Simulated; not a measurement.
# ClGeH3OTe: rigid scan of one bond length

How does the energy of ClGeH3OTe change as one bond is stretched? Aim: a rigid scan of one bond length, for ClGeH3OTe, run from a script.

Program: an electronic-structure code through its Python package. Level of theory: MP2/def2-SVP. These are calculated values, not measurements.

## Step 1: The system

Bond lengths: O1–Ge2 1.750 Å, Ge2–Cl3 2.134 Å, Ge2–Te4 2.537 Å, O1–H5 1.037 Å, Ge2–H6 1.554 Å, Te4–H7 1.696 Å. Angles: O1–Ge2–Cl3 108.0°, O1–Ge2–Te4 109.0°, O1–Ge2–H6 110.8°, Cl3–Ge2–Te4 108.1°, Cl3–Ge2–H6 109.2°, Te4–Ge2–H6 111.5°, Ge2–O1–H5 105.5°, Ge2–Te4–H7 91.9°.

The script holds or builds the structure itself.

## Step 2: Script

Input file clgeh3ote_scan.py:

```python
"""Potential curve of ClGeH3OTe along one bond."""

import dft as az
import matplotlib.pyplot as plt
import numpy as np

GEOMETRY = """
O    -0.17450    1.26060   -0.97140
Ge   -0.02090    0.34450    0.51230
Cl    1.97780    0.57230    1.22470
Te   -0.40130   -2.11280    0.01010
H    -1.15740    1.13090   -1.27570
H    -1.01130    0.86660    1.58960
H     0.84890   -2.13030   -1.13530
"""

mol = az.Crystal.molecule()
for line in GEOMETRY.strip().splitlines():
    symbol, *xyz = line.split()
    mol = mol.atom(symbol, [float(v) for v in xyz])

symbols = [site.symbol for site in mol.cartesian_sites]
start = np.array([site.position_ang for site in mol.cartesian_sites])
axis = (start[4] - start[0]) / np.linalg.norm(start[4] - start[0])
moving = [4]
lengths, energies = [0.913, 0.954, 0.996, 1.037, 1.079, 1.12, 1.162, 1.224], []
for length in lengths:
    xyz = start.copy()
    xyz[moving] += (length - np.linalg.norm(start[4] - start[0])) * axis
    point = az.Crystal.molecule()
    for symbol, place in zip(symbols, xyz):
        point = point.atom(symbol, place.tolist())
    setup = (
        point.calculation()
        .basis(gaussian="def2-SVP")
        .correlation("MP2")  # correlation on top of the mean field
    )
    rep = setup.run(threads=1).report
    energies.append(rep["free_energy_ev"])
    print(f"r = {length:6.3f} A  E = {energies[-1]:.5f} eV  <S^2> = {abs(rep['mean_field']['state']['spin_squared']):.3f}")

# quartic fit about the minimum
fit = np.polynomial.Polynomial.fit(lengths, np.array(energies) - min(energies), 4).convert()
roots = [r.real for r in fit.deriv().roots() if abs(r.imag) < 1e-9 and fit.deriv(2)(r.real) > 0]
r_e = min(roots, key=lambda r: abs(r - lengths[int(np.argmin(energies))]))
print(f"minimum of the fit at {r_e:.4f} A, force constant {fit.deriv(2)(r_e):.2f} eV/A^2")
plt.figure(figsize=(4.5, 3))
plt.plot(lengths, np.array(energies) - min(energies), "o-")
plt.xlabel("bond length (A)")
plt.ylabel("E - E(min) (eV)")
plt.tight_layout()
plt.savefig("scan.png", dpi=100)
```

## Step 3: The calls as engine input

The engine receives this input (first run):

```yaml
crystal:
  periodic: [false, false, false]
  atoms:
    - { symbol: O, position_ang: [-0.1745, 1.2606, -0.9714] }
    - { symbol: Ge, position_ang: [-0.0209, 0.3445, 0.5123] }
    - { symbol: Cl, position_ang: [1.9778, 0.5723, 1.2247] }
    - { symbol: Te, position_ang: [-0.4013, -2.1128, 0.0101] }
    - { symbol: H, position_ang: [-1.039811115451072, 1.1464166123980017, -1.2392951800099312] }
    - { symbol: H, position_ang: [-1.0113, 0.8666, 1.5896] }
    - { symbol: H, position_ang: [0.8489, -2.1303, -1.1353] }
basis:
  gaussian:
    orbitals: def2-SVP
correlation:
  method: mp2
```

## Step 4: Launch

On the command line:

```
$ python clgeh3ote_scan.py
```

Output:

```text
r =  0.913 A  E = -78334.63588 eV  <S^2> = 0.000
r =  0.954 A  E = -78334.72204 eV  <S^2> = 0.000
r =  0.996 A  E = -78334.70954 eV  <S^2> = 0.000
r =  1.037 A  E = -78334.62347 eV  <S^2> = 0.000
r =  1.079 A  E = -78334.47917 eV  <S^2> = 0.000
r =  1.120 A  E = -78334.29817 eV  <S^2> = 0.000
r =  1.162 A  E = -78334.08339 eV  <S^2> = 0.000
r =  1.224 A  E = -78333.73106 eV  <S^2> = 0.000
minimum of the fit at 0.9690 A, force constant 52.00 eV/A^2
```

Wall time 26 s (1 thread of Arm Neoverse V2, shared host); peak memory 0.34 GiB.

## Step 5: Inputs of later runs

The engine's inputs for some of the other runs:

Run 3, against run 1:

```diff
@@ -8 +8 @@
-    - { symbol: H, position_ang: [-1.039811115451072, 1.1464166123980017, -1.2392951800099312] }
+    - { symbol: H, position_ang: [-1.1184757623102604, 1.1360363044341837, -1.2636492872835612] }
```

Run 6, against run 1:

```diff
@@ -8 +8 @@
-    - { symbol: H, position_ang: [-1.039811115451072, 1.1464166123980017, -1.2392951800099312] }
+    - { symbol: H, position_ang: [-1.2359988491842286, 1.1205283744641423, -1.3000337367044061] }
```

Run 8, against run 1:

```diff
@@ -8 +8 @@
-    - { symbol: H, position_ang: [-1.039811115451072, 1.1464166123980017, -1.2392951800099312] }
+    - { symbol: H, position_ang: [-1.3345665994656213, 1.1075217235215271, -1.3305497265412438] }
```

## Step 6: The runs side by side

From the records of these 8 runs:

| run | distance (Å) | energy from run 2 (eV) | iterations in all | CPU time (s) |
| --- | --- | --- | --- | --- |
| 1 | 0.91 | 0.0862 | 13 | 3.1 |
| 2 | 0.95 | 0.0000 | 13 | 3.1 |
| 3 | 1.00 | 0.0125 | 13 | 3.1 |
| 4 | 1.04 | 0.0986 | 13 | 3.1 |
| 5 | 1.08 | 0.2429 | 13 | 3.1 |
| 6 | 1.12 | 0.4239 | 13 | 3.1 |
| 7 | 1.16 | 0.6386 | 13 | 3.2 |
| 8 | 1.22 | 0.9910 | 14 | 3.3 |

## Step 7: Results

```
                        quantity     value
bond length at the fit's minimum  0.9690 Å
                   runs compared         8
                 range of energy  0.991 eV
      lowest point, distance (Å)      0.95
```

**Reading.** The curve has its lowest point inside the range, at 0.95. The ends stand 0.0862 and 0.991 eV above it. The distance scanned is the script's pair 0, 4. Notes:
- The rest of the molecule is held rigid at a force-field or estimated start geometry, and the basis set is modest; single-reference methods fail as a bond breaks.
- def2 sets replace the cores of elements past krypton by effective core potentials.
- The orbitals are restricted, so S² is zero by construction.
- S² is that of the Hartree-Fock reference.
